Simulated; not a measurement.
# K3AlSe3: from a guess to a relaxed structure, part 2 of 2

The task: take a trial cell of K3AlSe3 to zero force and stress.

DFT PBE, scalar-relativistic, plane waves, PAW. The steps go on from the part before.

## 4. Full relaxation

The end of the coarse run is made exact in the group found at a tolerance of 0.06 Å and reduced to its primitive cell.

File input.yaml:

```yaml
crystal:
  lattice:
    - [6.5619815899, 0.0, 0.0]
    - [0.0, 6.5619815899, 0.0]
    - [0.0, 0.0, 6.5619815899]
  atoms:
    - { symbol: K, position: [0.5, 0.0, 0.0] }
    - { symbol: K, position: [0.0, 0.5, 0.0] }
    - { symbol: K, position: [0.0, 0.0, 0.5] }
    - { symbol: Al, position: [0.0, 0.0, 0.0] }
    - { symbol: Se, position: [0.0, 0.5, 0.5] }
    - { symbol: Se, position: [0.5, 0.0, 0.5] }
    - { symbol: Se, position: [0.5, 0.5, 0.0] }
basis:
  ecutwfc: 420
kpoints:
  mp_grid: { grid: [6, 6, 6] }
hamiltonian:
  xc: pbe
scf:
  occupations: { method: gaussian, width: 0.1 }
output:
  forces: true
  stress: true
  eigenvalues: true
  write_density: true
  write_potential: true
  elf: true
  volumetric_format: npy
relax:
  adjacent_minimum: "off"
  f_tol: 0.01
  max_steps: 80
  cell: { stress_tol: 0.05 }
```

Launch:

```sh
> dft run input.yaml --threads 1 --pin off --max-ram 2048MiB --backend cpu --events-out ev --progress --plain --runs-dir out
```

The program printed:

```text
Warning: RAYON_NUM_THREADS=1 ignored (pool sized by the plan → 1); use --threads N
Engine: dft, aarch64-unknown-linux-gnu
Pseudopotentials: kind: paw
Pseudopotential: K, paw, valence charge 9, recommended cutoff 420 eV (normal), K.paw
Pseudopotential: Al, paw, valence charge 3, recommended cutoff 420 eV (normal), Al.paw
Pseudopotential: Se, paw, valence charge 16, recommended cutoff 420 eV (normal), Se.paw
Functional definition: PBE
  parameter kappa = 0.804
  parameter beta = 0.06672455060314922
  exchange = pbe_x(kappa = kappa, mu = beta*pi^2/3)
  correlation = pbe_c(beta = beta)
Crystal: 7 atoms, lattice volume = 282.556 Å³
Basis set: ecut = 420 eV, 5497 PW (Γ), exchange–correlation on 90×90×90 points (8 copies of the dense FFT grid, shifted against one another)
Bands: 47, of which v1, the nominal top of the filled ones, is band 39 counted from 1 (38 counted from 0)
Symmetry: 48 space group operations
Space group: Pm-3m (ITA 221), of the structure as read, at distance tolerance 6.6e-5 Å
k-points: 20 of 216
Non-local potential: K, projectors of the file, l = 0: 3, l = 1: 2, l = 2: 2
Non-local potential: Al, projectors of the file, l = 0: 2, l = 1: 2, l = 2: 1
Non-local potential: Se, projectors of the file, l = 0: 2, l = 1: 2, l = 2: 3, l = 3: 1
PAW form: soft (Blöchl's): semilocal exchange-correlation on the pseudo side does not see the compensation charge
PAW one-centre angular grid: K, 110 points (default); XC on 64 Gauss nodes
PAW one-centre angular grid: Al, 110 points (default); XC on 64 Gauss nodes
PAW one-centre angular grid: Se, 590 points (default); XC on 64 Gauss nodes
Initial density: superposition of atomic densities (neutral atoms: chi_scale 0, normalization atom), corrected by the library's trained network
Initial wavefunctions: pseudopotential atomic-orbital guess
Functional: x = pbe(κ = 0.804, μ = 0.2195149727645171), c = pbe(β = 0.06672455060314922)
SCF iter   1: F=—  HF=-21556.687379 eV  |F-HF|=—  |Δ(HF+E_count)|=         —  Δρ=7.59e-3  dr2=7.08e-1  ethr=1.77e-3  ⟨swp⟩=9.9  Hψ=4231  notcnv=0
preconditioner: auto → LDOS  [metal: Δε(μ)=0.037 eV  Ē_g=10.511 eV  σ=0.100 eV  W_gap=0.20  n_scr=56 (ndim 8)  ℏωp=14.3 eV  f_vac=0.087  D(μ)=13.13/eV (n_scr^D=122)  β→1.0]
SCF iter   2: F=—  HF=-21557.562529 eV  |F-HF|=—  |Δ(HF+E_count)|=   8.75e-1  Δρ=3.36e-2  dr2=1.89e1  ethr=9.08e-4  ⟨swp⟩=3.9  Hψ=1562  notcnv=0  defer=33  recentre
SCF iter   3: F=—  HF=-21556.609958 eV  |F-HF|=—  |Δ(HF+E_count)|=   9.53e-1  Δρ=4.89e-3  dr2=3.57e-1  ethr=9.08e-4  ⟨swp⟩=3.5  Hψ=1505  notcnv=0
SCF iter   4: F=—  HF=-21556.551183 eV  |F-HF|=—  |Δ(HF+E_count)|=   5.88e-2  Δρ=1.87e-3  dr2=5.00e-2  ethr=4.58e-4  ⟨swp⟩=2.2  Hψ=1178  notcnv=0  defer=20
SCF iter   5: F=—  HF=-21556.545307 eV  |F-HF|=—  |Δ(HF+E_count)|=   5.88e-3  Δρ=8.34e-4  dr2=1.06e-2  ethr=6.41e-5  ⟨swp⟩=1.1  Hψ=918  notcnv=0  defer=20
SCF iter   6: F=—  HF=-21556.544229 eV  |F-HF|=—  |Δ(HF+E_count)|=   1.08e-3  Δρ=4.44e-4  dr2=3.15e-3  ethr=1.36e-5  ⟨swp⟩=1.0  Hψ=916  notcnv=0  defer=20
SCF iter   7: F=—  HF=-21556.543914 eV  |F-HF|=—  |Δ(HF+E_count)|=   3.15e-4  Δρ=2.18e-4  dr2=7.68e-4  ethr=4.03e-6  ⟨swp⟩=1.0  Hψ=916  notcnv=0  defer=20
SCF iter   8: F=—  HF=-21556.543815 eV  |F-HF|=—  |Δ(HF+E_count)|=   9.84e-5  Δρ=6.95e-5  dr2=8.21e-5  ethr=9.85e-7  ⟨swp⟩=1.3  Hψ=922  notcnv=0  defer=20
SCF iter   9: F=—  HF=-21556.543720 eV  |F-HF|=—  |Δ(HF+E_count)|=   9.50e-5  Δρ=1.17e-5  dr2=2.36e-6  ethr=1.05e-7  ⟨swp⟩=1.8  Hψ=956  notcnv=0  defer=21
SCF iter  10: F=-21556.543720 eV  HF=-21556.543720 eV  |F-HF|=2.20e-9  |Δ(HF+E_count)|=   1.23e-7  Δρ=2.56e-6  dr2=2.48e-8  ethr=1.28e-10  ⟨swp⟩=16.2  Hψ=6959  notcnv=0
SCF 1 converged in 10 iterations: F = -21556.543720 eV  dr2 = 2.48e-8
relax step   1: F+E_penalty+E_count = -21556.54372037 eV  Δ(F+E_penalty+E_count) = +0.000e0 eV  max|allowed force component| = 1.334e-29 eV/Å  Δτ_max = 0.0000 Å  P = +0.112 GPa  Ω = 282.556 Å³  (10 SCF iters, dr2 threshold 1.00e-7 eV, accepted)
Crystal: 7 atoms, lattice volume = 283.691 Å³
Initial density: handed on by an earlier stage of this run
Initial wavefunctions: those handed on with the density
iter 1 solved again at ethr=4.65e-7 eV; its pass at ethr=3.10e-3 eV (dr2=3.62e-4 eV) is discarded
SCF iter   1: F=—  HF=-21556.544483 eV  |F-HF|=—  |Δ(HF+E_count)|=         —  Δρ=1.91e-4  dr2=3.98e-4  ethr=4.65e-7  ⟨swp⟩=2.1  Hψ=3742  notcnv=0
preconditioner: auto → LDOS  [metal: Δε(μ)=0.007 eV  Ē_g=10.346 eV  σ=0.100 eV  W_gap=0.04  n_scr=56 (ndim 8)  ℏωp=14.3 eV  f_vac=0.086  D(μ)=13.85/eV (n_scr^D=122)  β→1.0]
SCF iter   2: F=—  HF=-21556.544439 eV  |F-HF|=—  |Δ(HF+E_count)|=   4.47e-5  Δρ=1.60e-4  dr2=2.26e-4  ethr=4.65e-7  ⟨swp⟩=2.0  Hψ=1161  notcnv=0
SCF iter   3: F=—  HF=-21556.544405 eV  |F-HF|=—  |Δ(HF+E_count)|=   3.36e-5  Δρ=4.14e-5  dr2=1.40e-5  ethr=2.90e-7  ⟨swp⟩=1.6  Hψ=977  notcnv=0
SCF iter   4: F=—  HF=-21556.544313 eV  |F-HF|=—  |Δ(HF+E_count)|=   9.19e-5  Δρ=1.45e-5  dr2=7.54e-7  ethr=1.80e-8  ⟨swp⟩=2.0  Hψ=1307  notcnv=0
SCF iter   5: F=—  HF=-21556.544313 eV  |F-HF|=—  |Δ(HF+E_count)|=   9.44e-8  Δρ=4.37e-6  dr2=8.71e-8  ethr=9.66e-10  ⟨swp⟩=2.6  Hψ=1641  notcnv=0
SCF iter   6: F=-21556.544313 eV  HF=-21556.544313 eV  |F-HF|=1.70e-9  |Δ(HF+E_count)|=   3.59e-8  Δρ=8.74e-7  dr2=2.47e-9  ethr=4.05e-11  ⟨swp⟩=9.0  Hψ=5249  notcnv=0
SCF 2 converged in 6 iterations: F = -21556.544313 eV  dr2 = 2.47e-9
relax step   2: F+E_penalty+E_count = -21556.54431324 eV  Δ(F+E_penalty+E_count) = -5.929e-4 eV  max|allowed force component| = 4.170e-30 eV/Å  Δτ_max = 0.0000 Å  P = +0.064 GPa  Ω = 283.691 Å³  energy of the carried Pulay correction = -3.140e-5 eV  (6 SCF iters, dr2 threshold 3.16e-8 eV, accepted)
Crystal: 7 atoms, lattice volume = 285.206 Å³
iter 1 solved again at ethr=8.34e-7 eV; its pass at ethr=3.10e-3 eV (dr2=6.50e-4 eV) is discarded
SCF iter   1: F=—  HF=-21556.544805 eV  |F-HF|=—  |Δ(HF+E_count)|=         —  Δρ=2.55e-4  dr2=7.13e-4  ethr=8.34e-7  ⟨swp⟩=2.3  Hψ=3914  notcnv=0
preconditioner: auto → LDOS  [metal: Δε(μ)=0.008 eV  Ē_g=10.342 eV  σ=0.100 eV  W_gap=0.04  n_scr=56 (ndim 8)  ℏωp=14.2 eV  f_vac=0.091  D(μ)=13.93/eV (n_scr^D=122)  β→1.0]
SCF iter   2: F=—  HF=-21556.544724 eV  |F-HF|=—  |Δ(HF+E_count)|=   8.08e-5  Δρ=2.15e-4  dr2=4.18e-4  ethr=8.34e-7  ⟨swp⟩=2.0  Hψ=1149  notcnv=0
SCF iter   3: F=—  HF=-21556.544664 eV  |F-HF|=—  |Δ(HF+E_count)|=   6.04e-5  Δρ=5.46e-5  dr2=2.35e-5  ethr=5.36e-7  ⟨swp⟩=1.4  Hψ=966  notcnv=0
SCF iter   4: F=—  HF=-21556.544634 eV  |F-HF|=—  |Δ(HF+E_count)|=   2.98e-5  Δρ=1.89e-5  dr2=1.28e-6  ethr=3.02e-8  ⟨swp⟩=2.6  Hψ=1367  notcnv=0
SCF iter   5: F=—  HF=-21556.544578 eV  |F-HF|=—  |Δ(HF+E_count)|=   5.62e-5  Δρ=6.12e-6  dr2=1.84e-7  ethr=1.64e-9  ⟨swp⟩=2.0  Hψ=1721  notcnv=0
SCF iter   6: F=-21556.544578 eV  HF=-21556.544578 eV  |F-HF|=8.69e-10  |Δ(HF+E_count)|=   4.36e-8  Δρ=1.28e-6  dr2=5.61e-9  ethr=1.31e-11  ⟨swp⟩=6.8  Hψ=6098  notcnv=0
SCF 3 converged in 6 iterations: F = -21556.544578 eV  dr2 = 5.61e-9
relax step   3: F+E_penalty+E_count = -21556.54457802 eV  Δ(F+E_penalty+E_count) = -2.648e-4 eV  max|allowed force component| = 2.264e-29 eV/Å  Δτ_max = 0.0000 Å  P = +0.001 GPa  Ω = 285.206 Å³  energy of the carried Pulay correction = -7.315e-5 eV  (6 SCF iters, dr2 threshold 1.03e-8 eV, accepted)
Initial wavefunctions: pseudopotential atomic-orbital guess (no wavefunctions were taken with the density)
iter 1 solved again at ethr=1.44e-7 eV; its pass at ethr=3.10e-3 eV (dr2=1.12e-4 eV) is discarded
SCF iter   1: F=—  HF=-21556.538320 eV  |F-HF|=—  |Δ(HF+E_count)|=         —  Δρ=1.99e-4  dr2=4.45e-6  ethr=1.44e-7  ⟨swp⟩=3.0  Hψ=6360  notcnv=0
preconditioner: auto → LDOS  [metal: Δε(μ)=0.009 eV  Ē_g=10.344 eV  σ=0.100 eV  W_gap=0.05  n_scr=56 (ndim 8)  ℏωp=14.2 eV  f_vac=0.091  D(μ)=13.90/eV (n_scr^D=122)  β→1.0]
SCF iter   2: F=—  HF=-21556.544654 eV  |F-HF|=—  |Δ(HF+E_count)|=   6.33e-3  Δρ=2.69e-5  dr2=6.00e-6  ethr=5.71e-9  ⟨swp⟩=3.0  Hψ=1490  notcnv=0
SCF iter   3: F=—  HF=-21556.544654 eV  |F-HF|=—  |Δ(HF+E_count)|=   1.42e-7  Δρ=7.02e-6  dr2=4.75e-7  ethr=5.71e-9  ⟨swp⟩=2.0  Hψ=1091  notcnv=0
SCF iter   4: F=—  HF=-21556.544654 eV  |F-HF|=—  |Δ(HF+E_count)|=   1.33e-7  Δρ=2.24e-6  dr2=3.08e-8  ethr=6.09e-10  ⟨swp⟩=1.9  Hψ=1042  notcnv=0
SCF iter   5: F=—  HF=-21556.544654 eV  |F-HF|=—  |Δ(HF+E_count)|=   8.95e-9  Δρ=1.15e-6  dr2=8.13e-9  ethr=3.95e-11  ⟨swp⟩=2.1  Hψ=1263  notcnv=0
SCF iter   6: F=—  HF=-21556.544654 eV  |F-HF|=—  |Δ(HF+E_count)|=   2.59e-8  Δρ=5.13e-7  dr2=1.97e-9  ethr=1.04e-11  ⟨swp⟩=2.0  Hψ=1706  notcnv=0
SCF iter   7: F=-21556.544654 eV  HF=-21556.544654 eV  |F-HF|=1.46e-10  |Δ(HF+E_count)|=  3.27e-11  Δρ=1.24e-7  dr2=5.29e-11  ethr=1.00e-12  ⟨swp⟩=6.4  Hψ=4826  notcnv=0
SCF 4 converged in 7 iterations: F = -21556.544654 eV  dr2 = 5.29e-11
relax step   4: F+E_penalty+E_count = -21556.54465423 eV  Δ(F+E_penalty+E_count) = -7.622e-5 eV  max|allowed force component| = 2.571e-29 eV/Å  Δτ_max = 0.0000 Å  P = +0.001 GPa  Ω = 285.206 Å³  stress off target by 1.10e-3 GPa  SCF on the basis re-selected at this cell (its energy is not comparable with the rows above)  (7 SCF iters)
basis re-selected at this cell: Δ(F+E_penalty+E_count) = -7.622e-5 eV, ΔP = +0.000 GPa vs the last step (what re-selecting the basis moved, of the pressure what is left beyond the Pulay correction that the steps carried, after the strain that the cell walked since its last selection, with what the two solves' SCF thresholds leave and, on support functions, any second-order correction that the steps lacked; it is no measure of the basis error at this ecutwfc). This SCF's stress stands 1.10e-3 GPa from its target on what of the cell is left free (relax.cell.stress_tol is 5.00e-2 GPa) and its largest allowed force component is 2.57e-29 eV/Å (relax.f_tol is 1.00e-2 eV/Å): within both
SCF converged after 7 iterations
Free energy (F): -21556.544654 eV
Harris-Foulkes:  -21556.544654 eV  (|F-HF|=1.46e-10)
Internal energy: -21556.475171 eV  (E = F + TS)
E sigma→0 (E₀):  -21556.509913 eV
Entropy (-TS):   -0.069483 eV (-9.926 meV/atom)
Fermi energy:    2.136471 eV
--- Per-component energies (eV) ---
  E_band       = -1719.493917
  E_kinetic    = 1130.019606
  E_local      = -11248.230940  (includes V_loc(G=0)·N_el)
  E_nonlocal   = -1736.047820
  E_hartree    = 5188.385506
  E_xc         = -749.701769
  E_vxc        = -806.843564  (∫ρ·V_xc dr)
  E_paw        = -8547.398360  (= ΣΔE_a)
  E_vpaw       = 564.839248  (= ΣTr[D̂ρ^β])
  E_aug_tail   = -0.001751  (compensation charges beyond the density's cutoff)
  E_ewald      = -5593.499643
  E_smearing   = -0.069483  (= −TS)
  E_closure    = -0.000000  (closes the sum)
  Σ components = -21556.544654   (vs F -21556.544654, Δ=0.00e0)
--- Forces (eV/Å), atoms counted from 1 ---
  atom   1  K      0.00000000     0.00000000     0.00000000
  atom   2  K     -0.00000000     0.00000000     0.00000000
  atom   3  K      0.00000000     0.00000000    -0.00000000
  atom   4  Al    -0.00000000    -0.00000000    -0.00000000
  atom   5  Se     0.00000000     0.00000000    -0.00000000
  atom   6  Se     0.00000000    -0.00000000    -0.00000000
  atom   7  Se    -0.00000000     0.00000000    -0.00000000
  max |Σ_I F_I| component: 3.08e-29 eV/Å
--- Stress (GPa, compression-positive) ---
        0.001098       0.000000      -0.000000
        0.000000       0.001098      -0.000000
       -0.000000      -0.000000       0.001098
  P = ⅓ Tr σ = 0.0011 GPa (0.011 kbar)
--- Band table (eV; the first three rows and the last of 20) ---
  k-point 0: bands = ["-44.0944", "-44.0944", "-44.0944", "-44.0588", "-44.0588", "-44.0588", "-44.0588", "-44.0588", "-44.0588", "-43.9557", "-43.9557", "-43.9556", "-43.9532", "-43.9532", "-43.9532", "-27.5269", "-27.5210", "-27.5210", "-11.2832", "-11.2832", "-11.2832", "-10.9634", "-10.9634", "-10.9634", "-10.9570", "-10.9570", "-10.9570", "-8.7875", "-8.6360", "-8.6360", "-3.0184", "1.0788", "1.0788", "1.0788", "1.8026", "1.8026", "1.8026", "2.1660", "2.1660", "2.1660", "3.1940", "3.1940", "3.1940", "5.8139", "5.8139", "5.8139", "6.2029"]
  k-point 1: bands = ["-44.0944", "-44.0944", "-44.0944", "-44.0588", "-44.0588", "-44.0588", "-44.0588", "-44.0588", "-44.0588", "-43.9557", "-43.9557", "-43.9556", "-43.9532", "-43.9532", "-43.9532", "-27.5265", "-27.5213", "-27.5210", "-11.2842", "-11.2827", "-11.2827", "-10.9755", "-10.9672", "-10.9632", "-10.9632", "-10.9576", "-10.9576", "-8.7637", "-8.6368", "-8.6145", "-2.9888", "1.0891", "1.1193", "1.1193", "1.7000", "1.7658", "1.7658", "2.0875", "2.1356", "2.1356", "2.8762", "3.1139", "3.1139", "5.8547", "6.0959", "6.0959", "6.4869"]
  k-point 2: bands = ["-44.0944", "-44.0944", "-44.0944", "-44.0588", "-44.0588", "-44.0588", "-44.0588", "-44.0588", "-44.0588", "-43.9557", "-43.9557", "-43.9556", "-43.9532", "-43.9532", "-43.9532", "-27.5256", "-27.5222", "-27.5209", "-11.2861", "-11.2816", "-11.2816", "-10.9995", "-10.9872", "-10.9626", "-10.9626", "-10.9591", "-10.9591", "-8.7145", "-8.6403", "-8.5717", "-2.9282", "1.1575", "1.2350", "1.2350", "1.5088", "1.6356", "1.6356", "1.8897", "2.0999", "2.0999", "2.3615", "2.9773", "2.9773", "5.9469", "6.7866", "6.7866", "7.0062"]
  k-point 19: bands = ["-44.0944", "-44.0944", "-44.0944", "-44.0588", "-44.0588", "-44.0588", "-44.0588", "-44.0588", "-44.0588", "-43.9557", "-43.9557", "-43.9557", "-43.9532", "-43.9532", "-43.9532", "-27.5228", "-27.5228", "-27.5228", "-11.3700", "-11.2435", "-11.2435", "-11.0753", "-11.0753", "-11.0753", "-10.9266", "-10.9266", "-10.9266", "-8.5140", "-8.5140", "-8.5140", "-2.5635", "0.5469", "0.5469", "0.5469", "0.9295", "1.7097", "1.7097", "1.7097", "2.2900", "2.2900", "2.6044", "2.6044", "2.6044", "6.8890", "6.8890", "6.8890", "8.0120"]
--- Relaxed structure (3 steps of the walk, 3 accepted, 1 SCFs on fresh bases) ---
  F+E_penalty+E_count = -21556.54465423 eV   max|allowed force component| = 2.571e-29 eV/Å   (the final SCF, on the basis selected at the relaxed cell)
  cell:  # Å, volume = 285.2064 Å³
    - [6.582432601345397, 5.135813185032629e-34, -6.419766481290785e-35]
    - [2.5679065925163148e-34, 6.582432601345397, 0.0]
    - [-9.62964972193618e-35, 0.0, 6.582432601345397]
  atoms:
    - { symbol: K, position: [0.49999999999999994, -2.2183947093765224e-48, 1.6048615701748589e-47] }
    - { symbol: K, position: [-5.722389244307391e-48, 0.49999999999999994, -1.747789214033804e-48] }
    - { symbol: K, position: [-9.469739006092154e-47, 4.671363899326713e-47, 0.49999999999999994] }
    - { symbol: Al, position: [1.6778776454724519e-46, 1.7795671997435093e-47, -1.5094543212110126e-47] }
    - { symbol: Se, position: [8.770543757932035e-47, 0.49999999999999994, 0.49999999999999994] }
    - { symbol: Se, position: [0.49999999999999994, -3.336679464079097e-47, 0.49999999999999994] }
    - { symbol: Se, position: [0.49999999999999994, 0.49999999999999994, 1.0487260531224253e-47] }
```

Wall time 76 s (1 thread of Arm Neoverse V1, shared host); peak memory 0.58 GiB.

Relaxation path:

| step | E - E(step 1) (eV/cell) | largest force component (eV/Å) | pressure (GPa) | volume (Å³) |
| --- | --- | --- | --- | --- |
| 1 | 0.0000 | 0.0000 | 0.11 | 282.56 |
| 2 | -0.0006 | 0.0000 | 0.06 | 283.69 |
| 3 | -0.0009 | 0.0000 | 0.00 | 285.21 |
| 4 | -0.0009 | 0.0000 | 0.00 | 285.21 |

Step 1 is the start. Step 4 repeats the geometry before it on a plane-wave basis chosen anew for that cell, so its energy need not be comparable with the rows above.

|  | before | after | change |
| --- | --- | --- | --- |
| a (Å) | 6.562 | 6.582 | +0.3 % |
| b (Å) | 6.562 | 6.582 | +0.3 % |
| c (Å) | 6.562 | 6.582 | +0.3 % |
| volume (Å³/atom) | 40.37 | 40.74 | +0.9 % |
| shortest distance (Å) | 3.281 | 3.291 | +0.3 % |
| space group (0.01 Å) | Pm-3m | Pm-3m | same |

Forces and stress were held to the start's 48 operations: a distortion of lower symmetry was not tested.

Density in a lattice plane of the grid's cell (edges 6.58 and 6.58 Å, at 0.000 of the third edge), which holds K and Al and Se.

Ten even steps from '0' (0.03 e/Å³) to '9' (37.69 e/Å³):
```
000000000000100000000000
000000000000000000000000
000000000000000000000000
000000000000000000000000
000000000000000000000000
000000000000000000000000
000000000000000000000000
000000000000000000000000
100000000002420000000000
110000000015951000000001
100000000002420000000000
000000000000000000000000
000000000000000000000000
000000000000000000000000
000000000000000000000000
000000000000000000000000
000000000000000000000000
000000000000000000000000
000000000000100000000000
000000000001110000000000
```
Columns run along the first of these edges and rows up along the second, over one cell in 24 and 20 even steps from the bottom left corner. Atoms in the plane (fractional): K at (0.50, 0.00), K at (1.00, 0.50), Al at (0.00, 1.00), Se at (0.50, 0.50).

ELF in the same plane.

Ten even steps from '0' (0.03) to '9' (0.98):
```
657985004788788740058975
779984001588888510048997
999873000135653100037899
666531000000000000013566
000000012221112221000000
000000145677777654100000
664100257888888875200146
888510268887778886201588
788730168875357886103788
578830168862126886103887
788730168875357886103788
888510268887778886201588
664100257888888875200146
000000145677777654100000
000000012221112221000000
666531000000000000013566
999873000135653100037899
779984001588888510048997
657985004788788740058975
985995005887578850059958
```
Columns run along the first of these edges and rows up along the second, over one cell in 24 and 20 even steps from the bottom left corner. Atoms in the plane (fractional): K at (0.50, 0.00), K at (1.00, 0.50), Al at (0.00, 1.00), Se at (0.50, 0.50).

Both are smooth fields of the valence electrons: close to the nuclei they are not physical.

Maxima of ELF outside the ion cores: 0.93 in the shell around Al, 1.0 Å from Al; 0.83 in the shell around Se, 0.9 Å from Se.

## 5. The same system, input altered

File input.yaml:

```yaml
crystal:
  lattice:
    - [6.5824326013, 0.0, 0.0]
    - [0.0, 6.5824326013, 0.0]
    - [0.0, 0.0, 6.5824326013]
  atoms:
    - { symbol: K, position: [0.5, 0.0, 0.0] }
    - { symbol: K, position: [0.0, 0.5, 0.0] }
    - { symbol: K, position: [0.0, 0.0, 0.5] }
    - { symbol: Al, position: [0.0, 0.0, 0.0] }
    - { symbol: Se, position: [0.0, 0.5, 0.5] }
    - { symbol: Se, position: [0.5, 0.0, 0.5] }
    - { symbol: Se, position: [0.5, 0.5, 0.0] }
basis:
  ecutwfc: 420
kpoints:
  mp_grid: { grid: [1, 1, 1] }
hamiltonian:
  xc: pbe
scf:
  occupations: { method: gaussian, width: 0.1 }
  max_iter: 100
output:
  forces: true
  eigenvalues: true
  stress: true
```

Launch:

```sh
> dft run input.yaml --threads 1 --pin off --max-ram 2048MiB --backend cpu --events-out ev --progress --plain --runs-dir out
```

The program printed, cut to the lines that bear on the results:

```text
Warning: RAYON_NUM_THREADS=1 ignored (pool sized by the plan → 1); use --threads N
[...]
Pseudopotentials: kind: paw
Pseudopotential: K, paw, valence charge 9, recommended cutoff 420 eV (normal), K.paw
Pseudopotential: Al, paw, valence charge 3, recommended cutoff 420 eV (normal), Al.paw
Pseudopotential: Se, paw, valence charge 16, recommended cutoff 420 eV (normal), Se.paw
Functional definition: PBE
[...]
Crystal: 7 atoms, lattice volume = 285.206 Å³
[...]
  atom   3  K     -0.00000000    -0.00000000     0.00000000
  atom   4  Al     0.00000000     0.00000000     0.00000000
  atom   5  Se    -0.00000000     0.00000000     0.00000000
  atom   6  Se     0.00000000     0.00000000    -0.00000000
  atom   7  Se     0.00000000    -0.00000000     0.00000000
[...]
--- Stress (GPa, compression-positive) ---
        2.763699      -0.000000       0.000000
       -0.000000       2.763699       0.000000
        0.000000       0.000000       2.763699
  P = ⅓ Tr σ = 2.7637 GPa (27.637 kbar)
--- Band table (eV) ---
[...]
```

Run time: 2.1 s. Hardware: 1 thread of Arm Neoverse V1, shared host; peak memory 0.36 GiB.

## 6. A look at that input

The run converged and reported no error. Convergence says nothing about whether the input makes sense.

Look at the input: kpoints.mp_grid.grid is [1, 1, 1]. Band dispersion is ignored when only one k-point is used.

To undo it: set kpoints.mp_grid.grid to [6, 6, 6].

| run | ending | energy change | pressure (GPa) | gap (eV) | force (eV/Å) | cycles | time |
| --- | --- | --- | --- | --- | --- | --- | --- |
| step 4 | converged | 0 | 0.0 | 0.00 | 0.00 | - | 76 s |
| altered | converged | +315.0 meV/atom | 2.8 | 0.00 | 0.00 | 10 | 2.1 s |

Changing the k-point mesh moves the energy by +315.0 meV/atom, and the pressure goes from 0.0 to 2.8 GPa. The energy is not variational in the mesh, so the sign tells nothing.

## 7. Outcome

This closing draws on all 2 parts. Changes of volume or cell count from the first structure of part 1.

```
                              quantity                                                                      value
symmetry at the end (tolerance 0.05 Å)                                                space group Pm-3m (No. 221)
                     conventional cell  a = 6.582 Å, b = 6.582 Å, c = 6.582 Å, α = 90.00°, β = 90.00°, γ = 90.00°
                                volume                                                              40.74 Å³/atom
              energy over the elements                                                              +0.23 eV/atom
                       gap on the mesh                                                               none (metal)
```

The space group Pm-3m (No. 221) is kept, and the volume per atom grows by 12.2 % from the first guess. With a positive formation energy it can't be a ground state. No finished test with a distortion of lower symmetry is shown, so the end may be a saddle point. The final runs have no spin polarisation, so no magnetic state was tried and one may lie lower.
